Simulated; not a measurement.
# CH10O2Si3: molecular dynamics, part 3 of 3

Aim: follow the molecule's vibrations and see whether its bonds hold. The start is relaxed first. Runs: 100 steps of 0.25 fs under a Nosé-Hoover thermostat at 100 K; 100 steps of 1 fs at constant energy, with velocities drawn for 300 K; 100 steps of 0.5 fs at constant energy, with velocities drawn for 500 K. SMILES of the start: C[SiH](O[SiH3])O[SiH3].

RKS BHLYP/6-31G. The steps go on from the part before.

### 15 Frames from the trajectory

Extended XYZ, with forces in eV/Å:

```xyz
16
time_fs=8.5 T=392 dE=0.1966
Si   -0.038    0.118    0.264    0.048   -0.319    1.846
H     0.543    0.494    1.668   -0.407   -0.388   -0.979
O     1.212   -0.573   -0.608   -0.499    0.071    0.183
Si    2.645   -1.378   -0.879    1.168   -0.624   -0.920
H     2.606   -2.201   -2.187   -0.214    0.370    0.835
H     3.751   -0.376   -1.107   -0.237   -0.128    0.192
H     3.043   -2.279    0.279   -0.276    0.284   -0.330
C    -0.798    1.565   -0.562   -0.442    0.312   -2.094
H    -1.541    2.044    0.088    0.009   -0.406   -0.667
H    -0.127    2.317   -0.939    0.760    0.445    0.679
H    -1.157    1.217   -1.573   -0.673    0.135    1.412
O    -1.308   -1.000    0.501    1.169    0.902   -0.134
Si   -1.821   -2.585    0.484   -1.481   -0.319   -1.231
H    -2.257   -3.047    1.768   -0.018   -0.272    1.266
H    -3.138   -2.708   -0.323    0.935    0.102    0.114
H    -0.761   -3.474   -0.036    0.159   -0.167   -0.172
16
time_fs=16.5 T=408 dE=0.1683
Si   -0.030    0.109    0.295   -1.221   -0.030   -1.301
H     0.526    0.429    1.545    0.647    0.470    1.659
O     1.203   -0.564   -0.598   -0.016   -0.344   -0.250
Si    2.639   -1.371   -0.897    0.903    0.218   -0.281
H     2.669   -2.127   -2.201   -0.303    0.092    0.320
H     3.778   -0.368   -0.997   -0.379   -0.243    0.098
H     2.914   -2.276    0.256    0.023   -0.124   -0.070
C    -0.765    1.547   -0.642    0.026    1.448    1.082
H    -1.471    2.104   -0.009    0.247   -0.323    0.094
H    -0.052    2.309   -0.985   -0.033   -0.617   -0.020
H    -1.362    1.209   -1.445   -0.353   -0.483   -1.133
O    -1.315   -0.971    0.584    0.557   -0.540   -0.477
Si   -1.830   -2.592    0.456    0.715   -1.073    1.020
H    -2.317   -3.053    1.860    0.551    0.233   -0.832
H    -3.042   -2.727   -0.374   -0.025    0.092   -0.454
H    -0.646   -3.590   -0.064   -1.338    1.225    0.545
16
time_fs=25.0 T=290 dE=0.3823
Si   -0.042    0.102    0.314    0.299    1.046    0.542
H     0.611    0.449    1.705   -0.593   -0.084   -1.104
O     1.190   -0.568   -0.597    0.071   -0.250   -0.298
Si    2.649   -1.358   -0.917   -0.841    0.112    1.168
H     2.646   -2.054   -2.186   -0.086   -0.336   -0.754
H     3.736   -0.397   -0.850    0.607    0.475   -0.101
H     2.784   -2.314    0.209    0.293   -0.324    0.004
C    -0.752    1.566   -0.713   -1.180   -1.749    0.423
H    -1.376    2.122   -0.052   -0.217    0.831    0.703
H     0.062    2.184   -1.066   -0.324   -0.061   -0.696
H    -1.545    1.150   -1.420    1.894    0.645    0.247
O    -1.300   -0.961    0.653   -0.116   -1.416   -0.594
Si   -1.831   -2.614    0.447   -1.535    2.871    0.767
H    -2.245   -3.015    1.785   -0.383   -0.315    0.455
H    -2.929   -2.714   -0.558   -0.061    0.124    0.116
H    -0.815   -3.434    0.024    2.174   -1.567   -0.880
16
time_fs=33.5 T=358 dE=0.2573
Si   -0.051    0.116    0.337   -0.276   -0.240   -1.097
H     0.558    0.473    1.630    0.024    0.247    0.224
O     1.179   -0.580   -0.606   -0.433    0.305    0.286
Si    2.646   -1.344   -0.916    0.135   -0.715   -0.203
H     2.596   -2.043   -2.324    0.189    0.746    1.088
H     3.807   -0.342   -0.741   -0.592   -0.602   -0.297
H     2.748   -2.435    0.145    0.277    0.302   -0.431
C    -0.770    1.542   -0.719    1.086    0.626    1.565
H    -1.245    2.278   -0.011    0.254   -0.713   -1.317
H     0.038    1.998   -1.297    0.101    0.264    0.635
H    -1.388    1.173   -1.495   -1.291   -0.411   -0.237
O    -1.285   -1.004    0.697    0.499    0.079   -0.464
Si   -1.845   -2.591    0.450    1.337   -0.757   -0.731
H    -2.272   -3.064    1.802   -0.310   -0.092   -0.328
H    -2.848   -2.664   -0.707    0.212    0.078    0.779
H    -0.618   -3.521   -0.034   -1.212    0.882    0.529
16
time_fs=41.5 T=434 dE=0.1196
Si   -0.066    0.125    0.338   -0.233   -0.754   -0.378
H     0.508    0.568    1.613    0.157    0.113    0.369
O     1.155   -0.583   -0.606   -0.023    0.111    0.452
Si    2.642   -1.343   -0.913   -0.942    0.266    0.995
H     2.597   -1.862   -2.236    0.079   -0.361   -1.389
H     3.758   -0.415   -0.718    0.365    0.356    0.013
H     2.800   -2.495   -0.012    0.138   -0.277    0.358
C    -0.748    1.515   -0.695    0.126   -0.477   -2.384
H    -1.133    2.364   -0.190   -0.618    0.423    0.563
H     0.032    1.877   -1.367    0.526    0.101    0.548
H    -1.436    1.155   -1.493   -0.171    0.069    1.160
O    -1.252   -1.042    0.720    0.838    1.323   -0.208
Si   -1.836   -2.577    0.442    0.939   -1.369    1.207
H    -2.399   -3.146    1.767    0.145    0.356   -0.930
H    -2.751   -2.593   -0.670   -0.910    0.004   -0.585
H    -0.656   -3.444    0.012   -0.416    0.118    0.211
16
time_fs=50.0 T=352 dE=0.2682
Si   -0.085    0.121    0.332    0.984    1.223    1.621
H     0.496    0.686    1.680   -0.320   -0.593   -1.006
O     1.130   -0.583   -0.587    0.756   -0.450    0.307
Si    2.618   -1.341   -0.898    0.011   -0.235   -1.208
H     2.627   -1.712   -2.400   -0.046    0.145    0.893
H     3.780   -0.414   -0.693   -0.218    0.021    0.147
H     2.888   -2.602   -0.106   -0.298    0.358   -0.045
C    -0.716    1.496   -0.747   -1.562    0.425    0.109
H    -1.108    2.420   -0.304    0.388   -0.463    0.550
H     0.158    1.785   -1.314   -0.412   -0.129   -0.851
H    -1.621    1.110   -1.271    1.258    0.253   -0.487
O    -1.189   -1.040    0.736   -0.587   -0.434    0.139
Si   -1.817   -2.581    0.449   -0.919    0.997   -1.611
H    -2.536   -3.160    1.535   -0.496   -0.279    1.237
H    -2.836   -2.515   -0.711    0.621   -0.007    0.527
H    -0.708   -3.413    0.085    0.840   -0.833   -0.324
```

On run 3: The temperature starts at 500 K and averages 370 K in the second half, where it ranges from 284 to 478 K. The total energy strays from its start by at most 0.11 meV/atom, 0.3 % of the mean kinetic energy, which is good for a step of 0.5 fs. The bonding pattern survives the run.

### 16 Outcome

What follows sums up all 3 parts.

| quantity | value |
| --- | --- |
| relaxation of the start | 12 moves, 0.797 eV lower |
| run 1: length | 100 steps of 0.25 fs |
| run 1: temperature, first and last step | 100 and 51 K |
| run 1: temperature, second half | mean 55 K, from 43 to 69 K |
| run 1: potential energy, second half | +5 meV/atom from this run's first step |
| run 1: largest change of the conserved energy | 0.01 meV/atom |
| run 1: bonds formed or broken | 0 |
| run 2: length | 100 steps of 1 fs |
| run 2: temperature, first and last step | 300 and 115 K |
| run 2: temperature, second half | mean 151 K, from 75 to 214 K |
| run 2: potential energy, second half | +17 meV/atom from this run's first step |
| run 2: largest change of the total energy | 0.60 meV/atom |
| run 2: bonds formed or broken | 0 |
| run 3: length | 100 steps of 0.5 fs |
| run 3: temperature, first and last step | 500 and 352 K |
| run 3: temperature, second half | mean 370 K, from 284 to 478 K |
| run 3: potential energy, second half | +15 meV/atom from this run's first step |
| run 3: largest change of the total energy | 0.11 meV/atom |
| run 3: bonds formed or broken | 0 |

Mean temperatures of the second halves: 55 K, 151 K, 370 K. No bond formed or broke in any run. A run of 50 fs with 16 atoms shows the motion but fixes no equilibrium value. The nuclei move classically, without zero-point motion, which matters most for hydrogen. In so small a basis the energies are only a sketch.

Wall-clock times with 16 atoms in the input: BHLYP/6-31G relaxation, 2 min; BHLYP/6-31G dynamics (3 runs), 12 to 14 min each. They ran on one thread of Arm Neoverse V1. Launch command: `dft run input.yaml --threads 1 --pin off --max-ram 2048MiB --backend cpu --events-out ev --progress --plain --runs-dir out`. The times give a sense of scale, and aren't a controlled comparison. The hosts were shared, and the program was a development build.
